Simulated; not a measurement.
# A free layer of Ta2CCl2, part 2 of 4

This session takes Ta2CCl2 and sets out to strain the sheet in its plane.

DFT PBE+D3(BJ), scalar-relativistic, plane waves, PAW. Earlier steps stand in the parts before.

### Step 3. Variant: lower_state_search standard, chi_scale 0.3

input.yaml

```yaml
crystal:
  lattice:
    - [3.3513979708, 0.0, 0.0]
    - [-1.6756989854, 2.8454860598, 0.0]
    - [0.0, 0.0, 36.1468946536]
  atoms:
    - { symbol: Ta, position: [0.33446827, 0.66893654, 0.4996133035] }
    - { symbol: Ta, position: [0.66553173, 0.33106346, 0.4409930841] }
    - { symbol: C, position: [0.0, 0.0, 0.4703031938] }
    - { symbol: Cl, position: [0.6693477518, 0.3386955035, 0.5494225427] }
    - { symbol: Cl, position: [0.3306522482, 0.6613044965, 0.3911838449] }
  periodic: [true, true, false]
basis:
  ecutwfc: 420
kpoints:
  mp_grid: { grid: [12, 12, 1] }
hamiltonian:
  xc: pbe
  dispersion: d3bj
scf:
  occupations: { method: gaussian, width: 0.1 }
  lower_state_search: standard
  initial_density: { chi_scale: 0.3 }
output:
  forces: true
  eigenvalues: true
  stress: true
```

Started as:

```sh
$ dft run input.yaml --threads 1 --pin off --max-ram 3072MiB --backend cpu --events-out ev --progress --plain --runs-dir out
```

Standard output, cut to the lines that bear on the results:

```text
Warning: RAYON_NUM_THREADS=1 ignored (pool sized by the plan → 1); use --threads N
[...]
Pseudopotentials: kind: paw
Pseudopotential: Ta, paw, valence charge 13, recommended cutoff 420 eV (normal), Ta.paw
Pseudopotential: C, paw, valence charge 4, recommended cutoff 420 eV (normal), C.paw
Pseudopotential: Cl, paw, valence charge 7, recommended cutoff 420 eV (normal), Cl.paw
Functional definition: PBE
[...]
Crystal: 5 atoms, lattice volume = 344.710 Å³
[...]
  atom   2  Ta    -0.00000000    -0.00315890     0.00128850
  atom   3  C     -0.00000000     0.00000000     0.00000000
  atom   4  Cl    -0.00000000     0.00196706     0.00205673
  atom   5  Cl     0.00000000    -0.00196706    -0.00205673
[...]
--- 2D stress c σ (N/m, compression-positive) ---
       -3.040694       0.000000       0.000000
        0.000000      -0.676557       0.000000
        0.000000       0.000000       0.000000
  P = ½ c Tr σ = -1.8586 N/m
--- Band table (eV; the first three rows and the last of 43) ---
[...]
```

Wall time 3.2 min (1 thread of an Arm CPU, shared host); peak memory 0.66 GiB.

```csv
run,ending,energy change,gap (eV),force (eV/Å),cycles,time
step 2,converged,0,0.00,0.00,-,5 min
variant,converged,0.0 meV/atom,0.00,0.00,18,3.2 min
```

The changed input (search for lower states and start) leaves the energy the same to the digits printed.

[end of part 2 of 4]
